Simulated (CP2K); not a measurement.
# CH7InSi (SMILES C[SiH2][InH2]) at PM6

What is the vertical singlet–triplet gap of CH7InSi at PM6? 

The results are computed with CP2K 2026.2.

2 further runs of the same task are left out: 2 set aside as unsound or not needed.

## (1) The molecule

CH7InSi: 10 atoms, total charge 0, spin state singlet. SMILES: `C[SiH2][InH2]`. The shape comes from GFN2-xTB, which is rough for such elements, and wasn't checked as a minimum.

Bond lengths: C1–Si2 1.911 Å, Si2–In3 2.601 Å, C1–H4 1.087 Å, C1–H5 1.089 Å, C1–H6 1.089 Å, Si2–H7 1.480 Å, Si2–H8 1.479 Å, In3–H9 1.782 Å, In3–H10 1.783 Å. Some angles: C1–Si2–In3 106.7°, C1–Si2–H7 108.8°, C1–Si2–H8 109.1°, In3–Si2–H7 112.1°, In3–Si2–H8 112.7°, Si2–C1–H4 112.1°, Si2–C1–H5 110.6°, Si2–C1–H6 110.7°, Si2–In3–H9 127.4°, Si2–In3–H10 126.6°.

## (2) Energy and forces at PM6

Contents of molecule.pdb:

```
HETATM    1 C    MOL A   1      -1.153   0.736  -0.871  1.00  0.00           C
HETATM    2 Si   MOL A   1      -0.212  -0.852  -0.378  1.00  0.00          SI
HETATM    3 In   MOL A   1       1.567  -0.148   1.384  1.00  0.00          IN
HETATM    4 H    MOL A   1      -1.916   0.543  -1.621  1.00  0.00           H
HETATM    5 H    MOL A   1      -0.466   1.477  -1.277  1.00  0.00           H
HETATM    6 H    MOL A   1      -1.643   1.178  -0.005  1.00  0.00           H
HETATM    7 H    MOL A   1       0.406  -1.437  -1.589  1.00  0.00           H
HETATM    8 H    MOL A   1      -1.176  -1.842   0.149  1.00  0.00           H
HETATM    9 H    MOL A   1       1.363  -0.057   3.152  1.00  0.00           H
HETATM   10 H    MOL A   1       3.231   0.402   1.055  1.00  0.00           H
END
```

Contents of molecule.inp:

```
&GLOBAL
    PROJECT molecule
    RUN_TYPE ENERGY_FORCE
    PRINT_LEVEL MEDIUM
&END GLOBAL
&FORCE_EVAL
    METHOD QUICKSTEP
    &DFT
        CHARGE 0
        MULTIPLICITY 1
        &QS
            METHOD PM6
            EPS_DEFAULT 1.0E-10
            &SE
                &COULOMB
                    CUTOFF [angstrom] 50
                    RC_RANGE [angstrom] 0
                &END COULOMB
                &EXCHANGE
                    CUTOFF [angstrom] 50
                    RC_RANGE [angstrom] 0
                &END EXCHANGE
            &END SE
        &END QS
        &POISSON
            PERIODIC NONE
            POISSON_SOLVER ANALYTIC
        &END POISSON
        &SCF
            SCF_GUESS ATOMIC
            EPS_SCF 1.0E-06
            MAX_SCF 40
            &OT ON
                MINIMIZER DIIS
                PRECONDITIONER FULL_SINGLE_INVERSE
            &END OT
            &OUTER_SCF
                EPS_SCF 1.0E-06
                MAX_SCF 5
            &END OUTER_SCF
        &END SCF
        &PRINT
            &MOMENTS
                PERIODIC F
                REFERENCE COM
                MAX_MOMENT 1
            &END MOMENTS
            &MO_CUBES
                NLUMO 3
                NHOMO -1
                WRITE_CUBE F
            &END MO_CUBES
            &HIRSHFELD OFF
            &END HIRSHFELD
        &END PRINT
    &END DFT
    &SUBSYS
        &CELL
            ABC [angstrom] 15.1 13.3 14.8
            PERIODIC NONE
        &END CELL
        &TOPOLOGY
            COORD_FILE_NAME molecule.pdb
            COORD_FILE_FORMAT PDB
            CONN_FILE_FORMAT OFF
            &CENTER_COORDINATES
            &END CENTER_COORDINATES
        &END TOPOLOGY
    &END SUBSYS
    &PRINT
        &FORCES ON
        &END FORCES
    &END PRINT
&END FORCE_EVAL
```

Started as:

```
$ OMP_NUM_THREADS=1 cp2k.psmp -i molecule.inp > molecule.out 2>&1
```

Log:

```text
CP2K| version string:                                       CP2K version 2026.2
[...]
 GLOBAL| Method name                                                        CP2K
[...]
 GLOBAL| Run type                                                   ENERGY_FORCE
[...]
                             - Atoms:                                         10
[...]
                             - Spherical basis functions:                     24
[...]
 Number of electrons:                                                         18
[...]
     1 OT DIIS     0.80E-01    0.0     0.25776218        -9.1992020895 -9.20E+00
[...]
    21 OT DIIS     0.80E-01    0.0     0.00000100       -12.6325130674 -8.51E-11
  *** SCF run converged in    21 steps ***
  Core-core repulsion energy [eV]:                            699.18877632732756
  Core Hamiltonian energy [eV]:                              -517.20287334427144
  Two-electron integral energy [eV]:                        -1051.46813026593645
  Electronic energy [eV]:                                   -1042.93693847723966
  Total energy [eV]:                                         -343.74816214991216
  Atomic reference energy [eV]:                               345.40634707956730
  Heat of formation [kcal/mol]:                                38.23865591408866
[...]
 SE_DIPOLE| Moment [Debye]         -0.14016908      -0.36067229      -0.22005015
 SE_DIPOLE| Derivative [a.u.]       0.00000000       0.00000000       0.00000000
 *** WARNING in qs_scf_post_se.F:140 :: Printing of MO cube files not ***
 *** implemented for Semi-Empirical method.                           ***
 ENERGY| Total FORCE_EVAL ( QS ) energy [hartree]            -12.632513067427389
 FORCES| Atomic forces [hartree/bohr]
 FORCES|   Atom     x               y               z               |f|
 FORCES|      1  1.17569787E-02 -1.73213949E-02  6.91438231E-03   2.20469035E-02
 FORCES|      2  4.35504994E-02  3.74864076E-02  4.69956158E-02   7.42325040E-02
 FORCES|      3 -6.86340401E-02 -2.90909297E-02 -6.89415501E-02   1.01537436E-01
 FORCES|      4 -3.87126300E-03 -5.12284232E-04 -3.75890573E-03   5.42019230E-03
 FORCES|      5  1.97156927E-03  4.01800698E-03 -2.53363907E-03   5.14303339E-03
 FORCES|      6 -3.11662104E-03  2.72907181E-03  3.13298180E-03   5.19391323E-03
 FORCES|      7  2.61920281E-03 -1.59948310E-03 -8.54709441E-04   3.18576486E-03
 FORCES|      8 -3.81772489E-04 -2.39669837E-03  2.45629784E-03   3.45301497E-03
 FORCES|      9 -9.54337228E-03 -9.63238940E-04  2.82608285E-02   2.98442325E-02
 FORCES|     10  2.56488187E-02  7.65054290E-03 -1.16713019E-02   2.91995205E-02
 FORCES| Sum    -1.11022302E-16  3.40873163E-16 -1.07552856E-16
 FORCES| Total atomic force                                       3.74283424E-16
[...]
```

It took 1.1 s on 1 thread of Intel Xeon 6975P-C (Granite Rapids), shared host; peak memory 0.18 GiB.

## (3) The triplet at the same level

molecule.pdb is that of step 2.

Contents of mol.inp:

```
&GLOBAL
  PROJECT mol
  RUN_TYPE ENERGY_FORCE
  PRINT_LEVEL MEDIUM
&END GLOBAL

&FORCE_EVAL
  METHOD QS
  &DFT
    CHARGE 0
    MULTIPLICITY 3
    UKS T
    ! Quickstep
    &QS
      METHOD PM6
      EPS_DEFAULT 1.0E-10
      &SE
        &COULOMB
          CUTOFF [angstrom] 50
          RC_RANGE [angstrom] 0
        &END COULOMB
        &EXCHANGE
          CUTOFF [angstrom] 50
          RC_RANGE [angstrom] 0
        &END EXCHANGE
      &END SE
    &END QS
    ! isolated system
    &POISSON
      PERIODIC NONE
      POISSON_SOLVER ANALYTIC
    &END POISSON
    &SCF
      SCF_GUESS ATOMIC
      EPS_SCF 1.0E-06
      MAX_SCF 100
      ADDED_MOS 4
      &DIAGONALIZATION
        ALGORITHM STANDARD
      &END DIAGONALIZATION
      &MIXING
        METHOD DIRECT_P_MIXING
        ALPHA 0.4
      &END MIXING
    &END SCF
    &PRINT
      &MOMENTS
        PERIODIC F
        REFERENCE COM
        MAX_MOMENT 1
      &END MOMENTS
      &MO ON
        ENERGIES T
        OCCUPATION_NUMBERS T
        NDIGITS 6
        &EACH
          QS_SCF 0
        &END EACH
        ADD_LAST NUMERIC
      &END MO
      &HIRSHFELD OFF
      &END HIRSHFELD
    &END PRINT
  &END DFT
  &SUBSYS
    ! vacuum box
    &CELL
      ABC [angstrom] 15.1 13.3 14.8
      PERIODIC NONE
    &END CELL
    &TOPOLOGY
      COORD_FILE_NAME molecule.pdb
      COORD_FILE_FORMAT PDB
      CONN_FILE_FORMAT OFF
      &CENTER_COORDINATES
      &END CENTER_COORDINATES
    &END TOPOLOGY
  &END SUBSYS
  &PRINT
    &FORCES ON
    &END FORCES
  &END PRINT
&END FORCE_EVAL
```

Started as:

```
$ OMP_NUM_THREADS=1 cp2k.psmp -i mol.inp -o mol.out
```

Log:

```text
CP2K| version string:                                       CP2K version 2026.2
[...]
 GLOBAL| Method name                                                        CP2K
[...]
 GLOBAL| Run type                                                   ENERGY_FORCE
[...]
                             - Atoms:                                         10
[...]
                             - Spherical basis functions:                     24
[...]
 Number of electrons:                                                         10
[...]
     1 P_Mix/Diag. 0.40E+00    0.0     0.40013670        -8.0563188389 -8.06E+00
[...]
    30 DIIS/Diag.  0.14E-06    0.0     0.00000041       -12.5440095747 -1.32E-12
  *** SCF run converged in    30 steps ***
  Core-core repulsion energy [eV]:                            699.18877632732756
  Core Hamiltonian energy [eV]:                              -513.77916713938384
  Two-electron integral energy [eV]:                        -1053.49893764918647
  Electronic energy [eV]:                                   -1040.52863596397719
  Total energy [eV]:                                         -341.33985963664946
  Atomic reference energy [eV]:                               345.40634707956730
  Heat of formation [kcal/mol]:                                93.77543561503359
[...]
 SE_DIPOLE| Moment [Debye]          0.49409090      -0.39267000       0.35531968
 SE_DIPOLE| Derivative [a.u.]       0.00000000       0.00000000       0.00000000
 ENERGY| Total FORCE_EVAL ( QS ) energy [hartree]            -12.544009574670039
 FORCES| Atomic forces [hartree/bohr]
 FORCES|   Atom     x               y               z               |f|
 FORCES|      1  1.62648567E-02 -1.34868962E-02  1.18648850E-02   2.42325696E-02
 FORCES|      2 -3.12474908E-03  1.46468448E-02 -1.22356867E-04   1.49769520E-02
 FORCES|      3 -3.31782218E-02 -1.08977821E-02 -3.27004055E-02   4.78421631E-02
 FORCES|      4 -3.80361270E-03 -2.42091844E-03 -4.15697660E-03   6.13259898E-03
 FORCES|      5  2.00659153E-03  4.82334676E-03 -2.88655847E-03   5.96852606E-03
 FORCES|      6 -3.62949606E-03  3.36528923E-03  3.38336602E-03   5.99546319E-03
 FORCES|      7  5.90019890E-03 -9.60736569E-04 -1.32298528E-03   6.12255272E-03
 FORCES|      8 -6.88982848E-04 -2.68588990E-03  5.61014619E-03   6.25799027E-03
 FORCES|      9 -7.61492957E-03 -5.27640032E-04  3.03917266E-02   3.13356443E-02
 FORCES|     10  2.78683449E-02  8.14438252E-03 -1.00608411E-02   3.07277747E-02
 FORCES| Sum    -8.32667268E-17 -2.25514052E-16 -4.85722573E-17
 FORCES| Total atomic force                                       2.45253338E-16
[...]
```

It took 0.88 s on 1 thread of Intel Xeon 6975P-C (Granite Rapids), shared host; peak memory 0.19 GiB.

## (4) Summary of results

At PM6:

| quantity | value |
| --- | --- |
| singlet: total energy | -12.63251 Eh |
| singlet: dipole moment | 0.45 D |
| singlet: heat of formation at this unrelaxed shape | 38.2 kcal/mol |
| singlet: largest force on an atom | 5.221 eV/Å |
| triplet: total energy | -12.54401 Eh |
| triplet: dipole moment | 0.72 D |
| triplet: HOMO energy (highest over α and β) | -6.59 eV |
| triplet: LUMO energy (lowest over α and β) | -2.44 eV |
| triplet: heat of formation at this unrelaxed shape | 93.8 kcal/mol |
| triplet: largest force on an atom | 2.460 eV/Å |
| vertical energy of the triplet above the singlet | 2.408 eV |

At this shape the triplet lies 2.41 eV (56 kcal/mol) above the singlet. The largest force (singlet) is 5.22 eV/Å: the shape isn't a stationary point for this species at this level.
